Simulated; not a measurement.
# DyTe2As3: a trial structure relaxed, part 3 of 4

Aim: relax a trial structure of DyTe2As3 and see where it ends.

DFT PBE, scalar-relativistic, plane waves, PAW; 4f electrons in the core of a trivalent norm-conserving potential.

### Step 4. Full relaxation

The end of the coarse run is made exact in the group found at a tolerance of 0.06 Å and reduced to its primitive cell.

input.yaml

```yaml
crystal:
  lattice:
    - [5.1030402212, 0.0, 0.0]
    - [-2.5515201106, 4.4193624681, 0.0]
    - [0.0, 0.0, 11.0342539387]
  atoms:
    - { symbol: Dy, position: [0.0, 0.0, 0.0] }
    - { symbol: Te, position: [0.0, 0.0, 0.747408843] }
    - { symbol: Te, position: [0.0, 0.0, 0.252591157] }
    - { symbol: As, position: [0.5, 0.0, 0.5] }
    - { symbol: As, position: [0.0, 0.5, 0.5] }
    - { symbol: As, position: [0.5, 0.5, 0.5] }
basis:
  ecutwfc: 630
kpoints:
  mp_grid: { grid: [12, 12, 4] }
hamiltonian:
  xc: pbe
  pseudopotentials:
    kind: paw
    paw: { Dy: "pseudopotentials/pbe/nc/lanthanide_3plus/Dy.nc.paw" }
scf:
  occupations: { method: gaussian, width: 0.1 }
output:
  forces: true
  stress: true
  eigenvalues: true
  write_density: true
  write_potential: true
  elf: true
  volumetric_format: npy
relax:
  adjacent_minimum: "off"
  f_tol: 0.01
  max_steps: 80
  cell: { stress_tol: 0.05 }
```

Command:

```bash
dft run input.yaml --threads 1 --pin off --max-ram 2560MiB --backend cpu --events-out ev --progress --plain --runs-dir out
```

The program printed:

```text
Warning: RAYON_NUM_THREADS=1 ignored (pool sized by the plan → 1); use --threads N
Dy: read from a norm-conserving record beside PAW files; such a site has no one-centre terms, and under a hybrid no exact exchange with its core (scaled_semilocal), whatever hamiltonian.pseudopotentials.frozen_core_exchange says
Engine: dft, aarch64-unknown-linux-gnu
Pseudopotentials: kind: paw
Pseudopotential: Dy, nc, valence charge 11, recommended cutoff 625.861884 eV (normal), <dir>
Pseudopotential: Te, paw, valence charge 16, recommended cutoff 420 eV (normal), Te.paw
Pseudopotential: As, paw, valence charge 15, recommended cutoff 420 eV (normal), As.paw
Functional definition: PBE
  parameter kappa = 0.804
  parameter beta = 0.06672455060314922
  exchange = pbe_x(kappa = kappa, mu = beta*pi^2/3)
  correlation = pbe_c(beta = beta)
Crystal: 6 atoms, lattice volume = 248.847 Å³
Basis set: ecut = 630 eV, 8973 PW (Γ), exchange–correlation on 90×90×192 points (8 copies of the dense FFT grid, shifted against one another)
Bands: 53, of which v1, the nominal top of the filled ones, is band 44 counted from 1 (43 counted from 0)
Symmetry: 24 space group operations
Space group: P6/mmm (ITA 191), of the structure as read, at distance tolerance 6.3e-5 Å
k-points: 57 of 576
Non-local potential: Dy, projectors of the file, l = 0: 2, l = 1: 2, l = 2: 2, l = 3: 1
Non-local potential: Te, projectors of the file, l = 0: 2, l = 1: 2, l = 2: 2, l = 3: 2
Non-local potential: As, projectors of the file, l = 0: 2, l = 1: 2, l = 2: 3, l = 3: 1
PAW form: soft (Blöchl's): semilocal exchange-correlation on the pseudo side does not see the compensation charge
PAW one-centre angular grid: Te, 590 points (default); XC on 64 Gauss nodes
PAW one-centre angular grid: As, 590 points (default); XC on 64 Gauss nodes
Initial density: superposition of atomic densities (chi_scale 0.1, normalization cell, long waves kept (reshape's long-wave potential 0.99 eV rms))
Initial wavefunctions: pseudopotential atomic-orbital guess
Functional: x = pbe(κ = 0.804, μ = 0.2195149727645171), c = pbe(β = 0.06672455060314922)
SCF iter   1: F=—  HF=-29721.611612 eV  |F-HF|=—  |Δ(HF+E_count)|=         —  Δρ=9.89e-2  dr2=3.41e2  ethr=3.10e-3  ⟨swp⟩=8.0  Hψ=12688  notcnv=0
preconditioner: auto → LDOS  [metal: Δε(μ)=0.025 eV  Ē_g=6.093 eV  σ=0.100 eV  W_gap=0.14  n_scr=50 (ndim 8)  ℏωp=12.9 eV  f_vac=0.179  D(μ)=8.44/eV (n_scr^D=56)  β→1.0]
SCF iter   2: F=—  HF=-29710.207863 eV  |F-HF|=—  |Δ(HF+E_count)|=    1.14e1  Δρ=4.74e-2  dr2=1.60e1  ethr=3.10e-3  ⟨swp⟩=5.7  Hψ=8614  notcnv=0  defer=117
SCF iter   3: F=—  HF=-29706.203374 eV  |F-HF|=—  |Δ(HF+E_count)|=    4.00e0  Δρ=1.47e-2  dr2=1.62e0  ethr=3.10e-3  ⟨swp⟩=5.4  Hψ=6891  notcnv=0  defer=137
SCF iter   4: F=—  HF=-29706.024920 eV  |F-HF|=—  |Δ(HF+E_count)|=   1.78e-1  Δρ=4.45e-3  dr2=6.45e-2  ethr=1.84e-3  ⟨swp⟩=3.9  Hψ=4793  notcnv=0  defer=113
SCF iter   5: F=—  HF=-29706.022986 eV  |F-HF|=—  |Δ(HF+E_count)|=   1.93e-3  Δρ=1.96e-3  dr2=1.68e-2  ethr=7.33e-5  ⟨swp⟩=3.1  Hψ=5779  notcnv=0  defer=113
SCF iter   6: F=—  HF=-29706.020458 eV  |F-HF|=—  |Δ(HF+E_count)|=   2.53e-3  Δρ=6.44e-4  dr2=1.99e-3  ethr=1.91e-5  ⟨swp⟩=2.2  Hψ=5310  notcnv=0  defer=113
SCF iter   7: F=—  HF=-29706.020278 eV  |F-HF|=—  |Δ(HF+E_count)|=   1.80e-4  Δρ=2.07e-4  dr2=6.87e-4  ethr=2.26e-6  ⟨swp⟩=3.4  Hψ=5501  notcnv=0  defer=113
SCF iter   8: F=—  HF=-29706.020302 eV  |F-HF|=—  |Δ(HF+E_count)|=   2.45e-5  Δρ=9.91e-5  dr2=1.15e-4  ethr=7.81e-7  ⟨swp⟩=2.0  Hψ=3405  notcnv=0  defer=113
SCF iter   9: F=—  HF=-29706.020287 eV  |F-HF|=—  |Δ(HF+E_count)|=   1.50e-5  Δρ=3.08e-5  dr2=6.01e-6  ethr=1.31e-7  ⟨swp⟩=2.4  Hψ=3711  notcnv=0  defer=113
SCF iter  10: F=—  HF=-29706.020276 eV  |F-HF|=—  |Δ(HF+E_count)|=   1.11e-5  Δρ=1.29e-5  dr2=6.16e-7  ethr=6.83e-9  ⟨swp⟩=2.6  Hψ=5743  notcnv=0  defer=113
SCF iter  11: F=-29706.020276 eV  HF=-29706.020276 eV  |F-HF|=1.74e-9  |Δ(HF+E_count)|=   3.63e-7  Δρ=2.60e-6  dr2=2.18e-8  ethr=1.14e-10  ⟨swp⟩=25.1  Hψ=30764  notcnv=0
SCF 1 converged in 11 iterations: F = -29706.020276 eV  dr2 = 2.18e-8
  Residual-converged pass: ⟨swp⟩=1.0  Hψ=3250  notcnv=0  max |occ|·‖R‖ = 7.1e-9 eV (tolerance 1.0e-8 eV)  dr2=2.18e-8  dr2_onsite=4.57e-9  max |Δocc| = 3.1e-11
relax step   1: F+E_penalty+E_count = -29706.02027575 eV  Δ(F+E_penalty+E_count) = +0.000e0 eV  max|allowed force component| = 4.133e-2 eV/Å  Δτ_max = 0.0000 Å  P = +0.091 GPa  Ω = 248.847 Å³  (11 SCF iters, dr2 threshold 1.00e-7 eV, accepted)
Crystal: 6 atoms, lattice volume = 246.322 Å³
Basis set: ecut = 630 eV, 8925 PW (Γ), exchange–correlation on 90×90×192 points (8 copies of the dense FFT grid, shifted against one another)
Initial density: handed on by an earlier stage of this run
Initial wavefunctions: those handed on with the density
iter 1 solved again at ethr=6.48e-6 eV; its pass at ethr=3.10e-3 eV (dr2=5.70e-3 eV) is discarded
SCF iter   1: F=—  HF=-29706.029585 eV  |F-HF|=—  |Δ(HF+E_count)|=         —  Δρ=1.23e-3  dr2=5.61e-3  ethr=6.48e-6  ⟨swp⟩=3.0  Hψ=17035  notcnv=0
preconditioner: auto → LDOS  [metal: Δε(μ)=0.003 eV  Ē_g=6.635 eV  σ=0.100 eV  W_gap=0.02  n_scr=48 (ndim 8)  ℏωp=13.0 eV  f_vac=0.215  D(μ)=7.16/eV (n_scr^D=48)  β→1.0]
SCF iter   2: F=—  HF=-29706.029419 eV  |F-HF|=—  |Δ(HF+E_count)|=   1.66e-4  Δρ=8.05e-4  dr2=1.91e-3  ethr=6.37e-6  ⟨swp⟩=2.4  Hψ=4812  notcnv=0
SCF iter   3: F=—  HF=-29706.028872 eV  |F-HF|=—  |Δ(HF+E_count)|=   5.47e-4  Δρ=2.67e-4  dr2=4.77e-4  ethr=2.17e-6  ⟨swp⟩=3.0  Hψ=5061  notcnv=0
SCF iter   4: F=—  HF=-29706.028828 eV  |F-HF|=—  |Δ(HF+E_count)|=   4.32e-5  Δρ=8.63e-5  dr2=8.30e-5  ethr=5.42e-7  ⟨swp⟩=2.1  Hψ=4668  notcnv=0
SCF iter   5: F=—  HF=-29706.028821 eV  |F-HF|=—  |Δ(HF+E_count)|=   7.57e-6  Δρ=2.65e-5  dr2=7.96e-6  ethr=9.43e-8  ⟨swp⟩=2.2  Hψ=3645  notcnv=0
SCF iter   6: F=-29706.028820 eV  HF=-29706.028820 eV  |F-HF|=5.70e-8  |Δ(HF+E_count)|=   9.59e-7  Δρ=5.42e-6  dr2=1.60e-7  ethr=2.57e-10  ⟨swp⟩=14.6  Hψ=26288  notcnv=0
SCF 2 converged in 6 iterations: F = -29706.028820 eV  dr2 = 1.60e-7
relax step   2: F+E_penalty+E_count = -29706.02881980 eV  Δ(F+E_penalty+E_count) = -8.544e-3 eV  max|allowed force component| = 1.786e-2 eV/Å  Δτ_max = 0.0524 Å  P = +0.102 GPa  Ω = 246.322 Å³  energy of the carried Pulay correction = +2.230e-4 eV  (6 SCF iters, dr2 threshold 2.26e-7 eV, accepted)
Crystal: 6 atoms, lattice volume = 248.132 Å³
Basis set: ecut = 630 eV, 8937 PW (Γ), exchange–correlation on 90×90×192 points (8 copies of the dense FFT grid, shifted against one another)
iter 1 solved again at ethr=1.21e-5 eV; its pass at ethr=3.10e-3 eV (dr2=1.07e-2 eV) is discarded
SCF iter   1: F=—  HF=-29706.029949 eV  |F-HF|=—  |Δ(HF+E_count)|=         —  Δρ=5.27e-4  dr2=1.06e-2  ethr=1.21e-5  ⟨swp⟩=2.5  Hψ=13020  notcnv=0
preconditioner: auto → LDOS  [metal: Δε(μ)=0.016 eV  Ē_g=6.614 eV  σ=0.100 eV  W_gap=0.09  n_scr=48 (ndim 8)  ℏωp=12.9 eV  f_vac=0.217  D(μ)=7.34/eV (n_scr^D=48)  β→1.0]
SCF iter   2: F=—  HF=-29706.029244 eV  |F-HF|=—  |Δ(HF+E_count)|=   7.06e-4  Δρ=3.28e-4  dr2=7.38e-4  ethr=1.20e-5  ⟨swp⟩=2.1  Hψ=3544  notcnv=0
SCF iter   3: F=—  HF=-29706.029142 eV  |F-HF|=—  |Δ(HF+E_count)|=   1.02e-4  Δρ=1.34e-4  dr2=2.07e-4  ethr=8.38e-7  ⟨swp⟩=3.0  Hψ=5079  notcnv=0
SCF iter   4: F=—  HF=-29706.029121 eV  |F-HF|=—  |Δ(HF+E_count)|=   2.14e-5  Δρ=4.57e-5  dr2=2.12e-5  ethr=2.35e-7  ⟨swp⟩=2.2  Hψ=4841  notcnv=0
SCF iter   5: F=—  HF=-29706.029110 eV  |F-HF|=—  |Δ(HF+E_count)|=   1.06e-5  Δρ=1.45e-5  dr2=2.51e-6  ethr=2.41e-8  ⟨swp⟩=2.1  Hψ=3612  notcnv=0
SCF iter   6: F=-29706.029110 eV  HF=-29706.029110 eV  |F-HF|=2.06e-8  |Δ(HF+E_count)|=   3.52e-7  Δρ=3.49e-6  dr2=5.90e-8  ethr=8.37e-11  ⟨swp⟩=14.5  Hψ=24495  notcnv=0
SCF 3 converged in 6 iterations: F = -29706.029110 eV  dr2 = 5.90e-8
relax step   3: F+E_penalty+E_count = -29706.02910978 eV  Δ(F+E_penalty+E_count) = -2.900e-4 eV  max|allowed force component| = 5.014e-3 eV/Å  Δτ_max = 0.0026 Å  P = -0.071 GPa  Ω = 248.132 Å³  energy of the carried Pulay correction = +6.282e-5 eV  (6 SCF iters, dr2 threshold 7.37e-8 eV, accepted)
[... 10 lines left out ...]
relax step   4: F+E_penalty+E_count = -29706.02929364 eV  Δ(F+E_penalty+E_count) = -1.839e-4 eV  max|allowed force component| = 2.658e-2 eV/Å  Δτ_max = 0.0002 Å  P = +0.039 GPa  Ω = 247.193 Å³  energy of the carried Pulay correction = +1.458e-4 eV  (6 SCF iters, dr2 threshold 2.15e-8 eV, accepted)
[... 10 lines left out ...]
relax step   5: F+E_penalty+E_count = -29706.02937632 eV  Δ(F+E_penalty+E_count) = -8.268e-5 eV  max|allowed force component| = 1.319e-3 eV/Å  Δτ_max = 0.0019 Å  P = -0.000 GPa  Ω = 247.369 Å³  energy of the carried Pulay correction = +1.302e-4 eV  (6 SCF iters, dr2 threshold 4.42e-8 eV, accepted)
Basis set: ecut = 630 eV, 8937 PW (Γ), exchange–correlation on 90×90×180 points (8 copies of the dense FFT grid, shifted against one another)
Initial wavefunctions: pseudopotential atomic-orbital guess (no wavefunctions were taken with the density)
iter 1 solved again at ethr=1.78e-7 eV; its pass at ethr=3.10e-3 eV (dr2=1.57e-4 eV) is discarded
SCF iter   1: F=—  HF=-29706.029299 eV  |F-HF|=—  |Δ(HF+E_count)|=         —  Δρ=2.02e-5  dr2=6.26e-8  ethr=1.78e-7  ⟨swp⟩=5.8  Hψ=21273  notcnv=0
eigensolver tolerance schedule: the retry pair's looser diagonalisation over-reported the residual by 2502.75 of it (diagonalisation noise at 0.17 of the residual, at the tolerance the schedule requests for it); recorded, not acted on — ethr = c·dr2/N_el stays at c = 1.0e-1
preconditioner: auto → LDOS  [metal: Δε(μ)=0.008 eV  Ē_g=6.610 eV  σ=0.100 eV  W_gap=0.04  n_scr=48 (ndim 8)  ℏωp=12.9 eV  f_vac=0.216  D(μ)=7.18/eV (n_scr^D=48)  β→1.0]
SCF iter   2: F=—  HF=-29706.029270 eV  |F-HF|=—  |Δ(HF+E_count)|=   2.85e-5  Δρ=1.13e-6  dr2=1.14e-9  ethr=7.11e-11  ⟨swp⟩=4.3  Hψ=8191  notcnv=0
SCF iter   3: F=—  HF=-29706.029270 eV  |F-HF|=—  |Δ(HF+E_count)|=   1.00e-9  Δρ=2.63e-7  dr2=1.81e-10  ethr=1.00e-12  ⟨swp⟩=15.4  Hψ=21094  notcnv=0
SCF iter   4: F=—  HF=-29706.029270 eV  |F-HF|=—  |Δ(HF+E_count)|=  9.46e-11  Δρ=1.22e-7  dr2=7.56e-11  ethr=1.00e-12  ⟨swp⟩=8.8  Hψ=15403  notcnv=0
SCF iter   5: F=-29706.029270 eV  HF=-29706.029270 eV  |F-HF|=1.46e-11  |Δ(HF+E_count)|=  1.46e-11  Δρ=6.13e-8  dr2=1.56e-11  ethr=1.00e-12  ⟨swp⟩=7.4  Hψ=13279  notcnv=0
SCF 6 converged in 5 iterations: F = -29706.029270 eV  dr2 = 1.56e-11
relax step   6: F+E_penalty+E_count = -29706.02927029 eV  Δ(F+E_penalty+E_count) = +1.060e-4 eV  max|allowed force component| = 1.340e-3 eV/Å  Δτ_max = 0.0000 Å  P = -0.001 GPa  Ω = 247.369 Å³  stress off target by 1.44e-3 GPa  SCF on the basis re-selected at this cell (its energy is not comparable with the rows above)  (5 SCF iters)
basis re-selected at this cell: Δ(F+E_penalty+E_count) = +1.060e-4 eV, ΔP = -0.001 GPa vs the last step (what re-selecting the basis moved, of the pressure what is left beyond the Pulay correction that the steps carried, after the strain that the cell walked since its last selection, with what the two solves' SCF thresholds leave and, on support functions, any second-order correction that the steps lacked; it is no measure of the basis error at this ecutwfc). The dense FFT grid was sized anew with the basis: this SCF ran on 45×45×90 points, the steps before it on 45×45×96, so part of this shift can come from that change (see relax.cell in the input reference). This SCF's stress stands 1.44e-3 GPa from its target on what of the cell is left free (relax.cell.stress_tol is 5.00e-2 GPa) and its largest allowed force component is 1.34e-3 eV/Å (relax.f_tol is 1.00e-2 eV/Å): within both
SCF converged after 5 iterations
Free energy (F): -29706.029270 eV
Harris-Foulkes:  -29706.029270 eV  (|F-HF|=1.46e-11)
Internal energy: -29705.993358 eV  (E = F + TS)
E sigma→0 (E₀):  -29706.011314 eV
Entropy (-TS):   -0.035913 eV (-5.985 meV/atom)
Fermi energy:    4.647582 eV
--- Per-component energies (eV) ---
  E_band       = -1767.725740
  E_kinetic    = 948.737445
  E_local      = -15348.899333  (includes V_loc(G=0)·N_el)
  E_nonlocal   = -2608.621853
  E_hartree    = 7970.525295
  E_xc         = -778.206620
  E_vxc        = -638.727961  (∫ρ·V_xc dr)
  E_paw        = -14828.437276  (= ΣΔE_a)
  E_vpaw       = -61.264769  (= ΣTr[D̂ρ^β])
  E_aug_tail   = 0.000050  (compensation charges beyond the density's cutoff)
  E_ewald      = -5061.091065
  E_smearing   = -0.035913  (= −TS)
  E_closure    = 0.000000  (closes the sum)
  Σ components = -29706.029270   (vs F -29706.029270, Δ=0.00e0)
--- Forces (eV/Å), atoms counted from 1 ---
  atom   1  Dy    -0.00000000     0.00000000     0.00000000
  atom   2  Te    -0.00000000    -0.00000000    -0.00133959
  atom   3  Te    -0.00000000    -0.00000000     0.00133959
  atom   4  As    -0.00000000    -0.00000000     0.00000000
  atom   5  As    -0.00000000     0.00000000     0.00000000
  atom   6  As     0.00000000     0.00000000     0.00000000
  max |Σ_I F_I| component: 3.61e-20 eV/Å
--- Stress (GPa, compression-positive) ---
       -0.001436       0.000000       0.000000
        0.000000      -0.001436       0.000000
        0.000000       0.000000      -0.000322
  P = ⅓ Tr σ = -0.0011 GPa (-0.011 kbar)
--- Band table (eV; the first three rows and the last of 57) ---
  k-point 0: bands = ["-43.9591", "-31.4309", "-31.3973", "-31.3973", "-31.3610", "-31.3188", "-31.3188", "-31.3143", "-31.2856", "-31.2856", "-31.2803", "-31.2803", "-31.2779", "-31.2655", "-31.2655", "-31.2184", "-31.0872", "-31.0835", "-31.0641", "-31.0641", "-31.0639", "-31.0639", "-31.0625", "-31.0625", "-31.0625", "-31.0625", "-19.8318", "-19.8318", "-19.4329", "-9.2626", "-5.1911", "-5.0453", "-3.4631", "-3.4631", "-2.0496", "0.9669", "0.9669", "1.0426", "2.1358", "3.8370", "3.8370", "4.0567", "4.5763", "4.6679", "4.6679", "5.7316", "5.7316", "6.2057", "6.2057", "7.3893", "7.3893", "8.1617", "9.3611"]
  k-point 1: bands = ["-43.9591", "-31.4309", "-31.3973", "-31.3973", "-31.3610", "-31.3188", "-31.3188", "-31.3143", "-31.2856", "-31.2856", "-31.2803", "-31.2803", "-31.2779", "-31.2655", "-31.2655", "-31.2184", "-31.0872", "-31.0835", "-31.0640", "-31.0640", "-31.0640", "-31.0640", "-31.0625", "-31.0625", "-31.0625", "-31.0625", "-19.8318", "-19.8318", "-19.4329", "-9.2622", "-5.2829", "-4.9424", "-3.4631", "-3.4631", "-2.0496", "0.8307", "0.9648", "0.9648", "2.5452", "3.9335", "3.9335", "3.9390", "4.4145", "4.5170", "4.5170", "5.7260", "5.7260", "6.2139", "6.2139", "7.5281", "7.5281", "8.4248", "8.8953"]
  k-point 2: bands = ["-43.9591", "-31.4309", "-31.3973", "-31.3973", "-31.3610", "-31.3188", "-31.3188", "-31.3143", "-31.2856", "-31.2856", "-31.2803", "-31.2803", "-31.2779", "-31.2655", "-31.2655", "-31.2184", "-31.0872", "-31.0835", "-31.0640", "-31.0640", "-31.0640", "-31.0640", "-31.0625", "-31.0625", "-31.0625", "-31.0625", "-19.8318", "-19.8318", "-19.4329", "-9.2617", "-5.3371", "-4.8770", "-3.4631", "-3.4631", "-2.0496", "0.6781", "0.9628", "0.9628", "3.0896", "3.5690", "4.1409", "4.1409", "4.2595", "4.2595", "4.3176", "5.7206", "5.7206", "6.2220", "6.2220", "7.6714", "7.6714", "8.4746", "9.0951"]
  k-point 56: bands = ["-43.9590", "-31.3693", "-31.3693", "-31.3688", "-31.3334", "-31.3334", "-31.3038", "-31.3038", "-31.3025", "-31.3019", "-31.2942", "-31.2883", "-31.2883", "-31.2808", "-31.2808", "-31.2799", "-31.0872", "-31.0835", "-31.0640", "-31.0640", "-31.0640", "-31.0640", "-31.0624", "-31.0624", "-31.0624", "-31.0624", "-19.8360", "-19.8360", "-19.4321", "-7.5232", "-7.5232", "-5.2508", "-5.1919", "-4.0011", "2.0213", "2.0213", "2.1420", "2.1420", "2.1846", "2.6196", "3.4347", "3.4347", "4.6002", "4.6002", "5.2066", "5.9307", "6.1630", "6.1630", "6.4113", "7.2065", "7.2065", "7.8581", "7.8581"]
--- Relaxed structure (5 steps of the walk, 5 accepted, 1 SCFs on fresh bases) ---
  F+E_penalty+E_count = -29706.02927029 eV   max|allowed force component| = 1.340e-3 eV/Å   (the final SCF, on the basis selected at the relaxed cell)
  cell:  # Å, volume = 247.3694 Å³
    - [5.1328416681067655, 2.0817499205393075e-34, 0.0]
    - [-2.5664208340533827, 4.445171278183753, 0.0]
    - [0.0, 0.0, 10.84175522186844]
  atoms:
    - { symbol: Dy, position: [2.3423961424819327e-35, 3.1445611299617293e-36, 3.2752619811866796e-21] }
    - { symbol: Te, position: [8.301340893231624e-36, 3.580071024803047e-35, 0.7427045730499102] }
    - { symbol: Te, position: [-2.635758171903915e-35, -5.317381940814986e-35, 0.25729542695008994] }
    - { symbol: As, position: [0.5, 7.120894143773489e-35, 0.5] }
    - { symbol: As, position: [0.0, 0.5, 0.5] }
    - { symbol: As, position: [0.5, 0.5, 0.5] }
```

Wall time 6.9 min (1 thread of Arm Neoverse V2, shared host); peak memory 1.2 GiB.

Step by step:

```csv
step,energy from step 1 (eV/cell),largest force component (eV/Å),pressure (GPa),volume (Å³)
1,0.0000,0.0413,0.09,248.85
2,-0.0085,0.0179,0.10,246.32
3,-0.0088,0.0050,-0.07,248.13
4,-0.0090,0.0266,0.04,247.19
5,-0.0091,0.0013,0.00,247.37
6,-0.0090,0.0013,0.00,247.37
```

Step 1 is the start. Step 6 repeats the geometry before it on a plane-wave basis chosen anew for that cell, so its energy need not be comparable with the rows above.

|  | before | after | change |
| --- | --- | --- | --- |
| a (Å) | 5.103 | 5.133 | +0.6 % |
| b (Å) | 5.103 | 5.133 | +0.6 % |
| c (Å) | 11.034 | 10.842 | -1.7 % |
| volume (Å³/atom) | 41.47 | 41.23 | -0.6 % |
| shortest distance (Å) | 2.552 | 2.566 | +0.6 % |
| space group (0.01 Å) | P6/mmm | P6/mmm | same |

Forces and stress were held to the start's 24 operations: a distortion of lower symmetry was not tested.

Density in a lattice plane of the grid's cell (edges 5.13 and 10.84 Å, at 0.000 of the third edge), which holds Dy and Te and As.

Ten even steps from ' ' (0.01 e/Å³) to '@' (31.55 e/Å³):
```
                        
                        
                        
..                      
++::                  ::
::..                  ..
                        
                        
            ..          
          ::@@::        
            ..          
                        
                        
::..                  ..
++::                  ::
..                      
                        
                        
                        
                        
```
Columns run along the first of these edges and rows up along the second, over one cell in 12 and 20 even steps from the bottom left corner. Atoms in the plane (fractional): Dy at (0.00, 0.00), Te at (0.00, 0.74), Te at (1.00, 0.26), As at (0.50, 0.50).

ELF in the same plane.

Ten even steps from ' ' (0.00) to '@' (0.84):
```
@@@@**    ..::..    **@@
----::::::......::::::--
**##%%##++..  ..++##%%##
::==**%%**..  ..**%%**==
..  ++##**..  ..**##++  
..--**##--      --##**--
**####==..::--::..==####
**++::..==######==..::++
    ..==####++####==..  
    ..++##======##++..  
    ..==####++####==..  
**++::..==######==..::++
**####==..::--::..==####
..--**##--      --##**--
..  ++##**..  ..**##++  
::==**%%**..  ..**%%**==
**##%%##++..  ..++##%%##
----::::::......::::::--
@@@@**    ..::..    **@@
  ##@@..  ..--..  ..@@##
```
Columns run along the first of these edges and rows up along the second, over one cell in 12 and 20 even steps from the bottom left corner. Atoms in the plane (fractional): Dy at (0.00, 0.00), Te at (0.00, 0.74), Te at (1.00, 0.26), As at (0.50, 0.50).

Both are smooth fields of the valence electrons: close to the nuclei they are not physical.

Maxima of ELF outside the ion cores: 0.74 beside Te, off the lines to its neighbours, 1.4 Å from Te; 0.69 beside As, off the lines to its neighbours, 0.9 Å from As; 0.65 in the shell around As, 0.9 Å from As.

(Continued in part 4 of 4.)
